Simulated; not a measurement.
# EuZn2Sb2: the cost of one run

Program: an electronic-structure code. Level of theory: DFT PBE, scalar-relativistic, plane waves, PAW. These are calculated values, not measurements.

## Step 1: Starting point

The structure is trigonal, space group P-3m1 (No. 164). Conventional cell: a = 4.485 Å, b = 4.485 Å, c = 7.593 Å, α = 90.00°, β = 90.00°, γ = 120.00°. Eu (site symmetry -3m) is surrounded by 6 Sb at 3.28 Å. Around Zn (site symmetry 3m) lie 4 Sb at 2.70 to 2.79 Å. Sb (site symmetry 3m) has 4 Zn at 2.70 to 2.79 Å as nearest neighbours.

Coordinates:

```cif
data_structure
_symmetry_space_group_name_H-M 'P-3m1'
_symmetry_Int_Tables_number 164
_cell_length_a 4.4850
_cell_length_b 4.4850
_cell_length_c 7.5930
_cell_angle_alpha 90.000
_cell_angle_beta 90.000
_cell_angle_gamma 120.000
_cell_volume 132.27
loop_
_atom_site_label
_atom_site_type_symbol
_atom_site_symmetry_multiplicity
_atom_site_Wyckoff_symbol
_atom_site_fract_x
_atom_site_fract_y
_atom_site_fract_z
_atom_site_occupancy
Eu1 Eu 1 a 0.00000 0.00000 0.00000 1
Zn1 Zn 2 d 0.33333 0.66667 0.63300 1
Sb1 Sb 2 d 0.33333 0.66667 0.26500 1
```

## Step 2: Relaxing cell and atoms: EuZn2Sb2, moments +

input.yaml reads:

```yaml
crystal:
  lattice:
    - [4.485, 0.0, 0.0]
    - [-2.2425, 3.884123936, 0.0]
    - [0.0, 0.0, 7.593]
  atoms:
    - { symbol: Eu, position: [0.0, 0.0, 0.0], spin: 7.0 }
    - { symbol: Zn, position: [0.3333333333, 0.6666666667, 0.633] }
    - { symbol: Zn, position: [0.6666666667, 0.3333333333, 0.367] }
    - { symbol: Sb, position: [0.3333333333, 0.6666666667, 0.265] }
    - { symbol: Sb, position: [0.6666666667, 0.3333333333, 0.735] }
magnetization:
  spin_polarized: true
scf:
  occupations: { method: gaussian, width: 0.05 }
output:
  forces: true
  stress: true
  eigenvalues: true
  populations: true
  write_density: true
  write_potential: true
  elf: true
  volumetric_format: npy
kpoints:
  mp_grid: { grid: [9, 9, 6] }
hamiltonian:
  xc: pbe
relax:
  f_tol: 0.005
  max_steps: 60
  cell: { stress_tol: 0.03 }
```

Run with:

```sh
> dft run input.yaml --threads 2 --pin off --max-ram 6144MiB --backend cpu --events-out ev --progress --plain --runs-dir out
```

What time and memory should one allow on 2 threads of Intel Xeon Platinum 8488C (Sapphire Rapids), shared host?

About 2.5 min, with a peak of 0.93 GiB.
